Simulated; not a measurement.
# 4 CH3CH2OH in a periodic box: molecular dynamics, part 3 of 3

The plan is to see how the packed molecules move, order and perhaps react. The start is relaxed first. Runs: 300 steps of 0.5 fs under a Langevin thermostat at 1000 K; 400 steps of 0.5 fs under a Langevin thermostat at 1000 K. The molecules were packed at random to 0.789 g/cm³.

DFT PBE, plane waves, PAW, scalar-relativistic, no spin polarisation. Earlier steps stand in the parts before.

## (11) Snapshots as a file

Extended XYZ, with forces in eV/Å:

```xyz
36
Lattice="7.294 0.000 0.000 0.000 7.294 0.000 0.000 0.000 7.294" Properties=species:S:1:pos:R:3:forces:R:3 pbc="T T T" time_fs=66.5 T=760 dE=0.5788
C     3.168    0.908    7.546    3.975    1.806    0.025
C     4.665    1.613    7.180    0.018   -3.127   -0.136
O     5.781    0.467    7.342   -2.606    1.860    0.422
H     6.497    0.711    6.756    0.398    0.403   -0.459
H     4.815    2.110    6.231   -0.237   -0.431   -0.974
H     4.850    2.460    7.853   -0.044   -0.526    0.780
H     2.566    1.799    7.464   -0.712    0.128    0.701
H     2.691    0.115    6.989    0.690   -0.372   -0.568
H     3.532    0.629    8.551   -1.291   -0.206   -0.041
C     4.664    4.627    2.533   -2.599    0.207    1.265
C     4.721    5.750    3.488   -1.143    0.490    0.197
O     3.439    5.649    4.220    0.488    0.731   -1.011
H     2.836    5.209    3.569    0.082    0.399    0.643
H     5.467    5.698    4.280    0.397    0.219   -0.117
H     4.840    6.592    2.754   -0.228    0.580    1.350
H     5.504    4.593    1.962    2.183    0.374   -2.784
H     4.763    3.729    3.101   -0.926   -1.250    0.324
H     3.639    4.878    2.042    1.856   -1.386   -0.160
C     2.277    2.129    3.262    1.010    3.970   -1.578
C     0.961    2.612    2.739   -3.014   -0.651    1.698
O     0.882    4.061    2.438    4.321   -1.854   -0.517
H     0.007    4.165    2.621   -3.957    1.258    0.825
H     0.816    2.037    1.797   -0.679    0.224    0.377
H     0.054    2.434    3.531    1.680   -0.003   -1.766
H     2.694    2.824    4.051   -0.242   -0.872   -0.669
H     2.358    1.119    3.517   -0.126   -1.731    0.371
H     2.770    2.342    2.259    0.959   -0.519    1.558
C     2.234    4.483    6.746    0.415   -1.719    3.548
C     1.004    4.332    5.900    2.288    0.421   -1.292
O    -0.194    3.855    6.421   -0.813   -0.023    0.503
H    -0.370    4.109    7.349    0.516    0.290   -0.318
H     1.096    5.352    5.423   -1.583   -0.425   -0.232
H     1.294    3.575    5.125   -0.446    0.731    0.286
H     2.222    5.260    7.545   -0.916   -0.353   -0.087
H     2.518    3.505    7.309   -0.361    1.550   -0.876
H     3.095    4.850    6.240    0.647   -0.193   -1.288
36
Lattice="7.294 0.000 0.000 0.000 7.294 0.000 0.000 0.000 7.294" Properties=species:S:1:pos:R:3:forces:R:3 pbc="T T T" time_fs=133.5 T=872 dE=-0.7203
C     3.133    1.333    7.295    0.904   -0.705   -4.318
C     4.664    1.234    7.136   -0.610    2.730    1.018
O     5.295    0.011    7.381   -0.096   -1.029   -0.012
H     6.223    0.256    7.496    0.129   -0.234    0.010
H     4.847    1.649    6.143    0.411   -0.196   -0.541
H     5.112    1.983    7.830   -0.058   -0.023   -0.151
H     2.827    2.387    7.062    0.471   -0.822   -0.040
H     2.781    0.672    6.368   -0.168    0.973    2.220
H     2.762    1.145    8.252   -0.720   -1.153    1.237
C     4.954    4.906    2.876   -0.905    0.240    1.792
C     4.425    6.333    3.458    0.346   -4.596    0.131
O     3.295    5.920    4.356   -0.148    1.484   -1.438
H     2.418    5.869    3.861    1.601    0.134    0.307
H     5.293    6.584    4.081   -0.627    0.842    0.221
H     4.299    6.910    2.563   -0.852    1.118   -0.066
H     5.837    4.974    2.264    0.395    0.321   -0.446
H     5.232    4.362    3.837   -0.298    0.089   -1.082
H     4.179    4.317    2.323    0.406    0.600    0.434
C     2.281    2.296    2.912   -0.713    0.676    0.655
C     0.774    2.644    2.599    1.170   -1.456   -1.143
O     0.701    4.118    2.293   -1.253   -1.507    2.583
H     0.256    4.426    3.163    0.866   -0.250   -1.814
H     0.514    1.935    1.671   -0.047    1.950    1.467
H     0.096    2.336    3.471    0.740    0.585   -1.057
H     2.561    2.807    3.833    0.177    0.220    0.195
H     2.530    1.251    3.082   -0.551   -0.555    0.104
H     3.005    2.593    2.148   -0.411    0.465   -0.096
C     2.090    4.919    7.035   -3.038    2.390    0.773
C     0.961    4.562    6.114   -1.584    1.050   -0.228
O    -0.075    3.857    6.801   -0.465    0.391    0.055
H    -0.448    4.503    7.435    0.056   -0.473    0.015
H     0.455    5.534    5.606    1.250   -1.836    0.418
H     1.342    3.805    5.440   -0.016    0.072   -1.012
H     1.701    5.759    7.695    0.547   -0.857   -0.329
H     2.219    4.065    7.630    0.968   -0.995    0.904
H     2.837    5.334    6.446    2.122    0.357   -0.768
36
Lattice="7.294 0.000 0.000 0.000 7.294 0.000 0.000 0.000 7.294" Properties=species:S:1:pos:R:3:forces:R:3 pbc="T T T" time_fs=200.0 T=1063 dE=1.6071
C     3.187    1.071    6.982    0.697   -1.470   -0.059
C     4.688    0.882    6.992   -0.229   -1.610   -4.187
O     4.926   -0.214    7.847    0.486    0.476    1.291
H     5.247   -1.097    7.606    0.138    0.572   -1.303
H     5.032    0.663    5.804   -0.524    0.356    2.861
H     5.149    1.798    7.221    1.553    1.010    1.143
H     2.727    1.944    6.634   -0.347    2.650    0.961
H     2.923    0.625    6.072   -0.839   -2.175   -1.118
H     2.825    0.498    7.846   -0.631    0.674   -0.236
C     4.993    5.059    2.817    1.667    0.746    1.915
C     4.609    6.465    3.414   -3.341   -2.156   -2.026
O     3.434    6.244    4.442    3.815    1.371   -1.504
H     2.790    5.992    3.809   -1.695   -0.598   -0.932
H     5.411    6.869    3.859    2.769    1.614    2.504
H     4.396    7.167    2.522   -0.425   -1.037    1.402
H     5.509    5.194    1.798    0.033   -0.594    1.814
H     5.449    4.307    3.738   -0.683    1.929   -2.646
H     4.072    4.637    2.583   -1.640   -1.198   -0.573
C     2.486    2.654    2.653    0.933    1.502   -3.360
C     1.015    2.777    2.327    0.584   -2.208    3.199
O     0.592    4.028    2.111   -2.602    4.237    2.583
H    -0.215    4.212    2.712    1.484   -0.027   -1.275
H     0.828    2.301    1.437   -0.323   -2.101   -2.343
H     0.377    2.211    3.157    1.095    0.982   -1.240
H     2.849    3.126    3.538    0.221    0.075    0.876
H     2.602    1.643    2.532    0.743   -3.123    1.033
H     3.246    2.867    1.718   -1.916    0.522    1.864
C     1.951    5.309    6.628    1.131   -3.349    0.154
C     0.644    4.899    6.064   -0.188   -3.784    0.916
O    -0.170    4.155    7.096   -0.296    1.344   -3.027
H     0.275    4.429    7.896    0.170   -0.126    1.300
H     0.273    5.814    5.692   -1.775    1.022   -0.563
H     0.732    4.091    5.256    0.072    1.322    0.456
H     1.903    5.833    7.529   -0.649    0.641    2.006
H     2.713    4.448    6.774   -0.987    1.328   -0.394
H     2.272    6.055    5.995    1.500    1.184   -1.489
```

Reading of run 2. Against a set 1000 K the second half averages 868 K with a spread of 114 K (in equilibrium 36 atoms would scatter by about 136 K, over a far longer run). Over the second half H atoms stand 1.0 Å (root mean square) from where they began, and the farthest move is 2.8 Å.

## (12) What came out

What follows sums up all 3 parts.

| quantity | value |
| --- | --- |
| relaxation of the start | 1 moves, 0.177 eV lower |
| run 1: length | 300 steps of 0.5 fs |
| run 1: temperature, first and last step | 972 and 825 K |
| run 1: temperature, second half | mean 855 K, from 696 to 1049 K |
| run 1: potential energy, second half | +77 meV/atom from this run's first step |
| run 1: mean square displacement, second half | H 1.2, C 0.387, O 0.225 Å² |
| run 2: length | 400 steps of 0.5 fs |
| run 2: temperature, first and last step | 972 and 1063 K |
| run 2: temperature, second half | mean 868 K, from 681 to 1232 K |
| run 2: potential energy, second half | +2 meV/atom from this run's first step |
| run 2: mean square displacement, second half | H 0.913, O 0.429, C 0.314 Å² |

In words: Mean temperatures of the second halves: 855 K, 868 K. In the last run: over the second half H atoms stand 1.0 Å (root mean square) from where they began, and the farthest move is 2.8 Å. 200 fs on 36 atoms is far too short and small for converged averages. The nuclei move classically, without zero-point motion, which matters most for hydrogen. Accuracy level and mesh were kept low to afford the steps.

Wall time of the runs with 36 atoms in the input: PBE relaxation, 5.2 s; PBE dynamics run (2 runs), 5.7 to 8.2 min each. They ran on one thread of AMD EPYC 9R14 (Zen 4). Launch command: `dft run input.yaml --threads 1 --pin off --max-ram 3072MiB --backend cpu --events-out ev --progress --plain --runs-dir out`. This isn't a like-for-like benchmark. The hosts were shared with other jobs. The program was a development build.
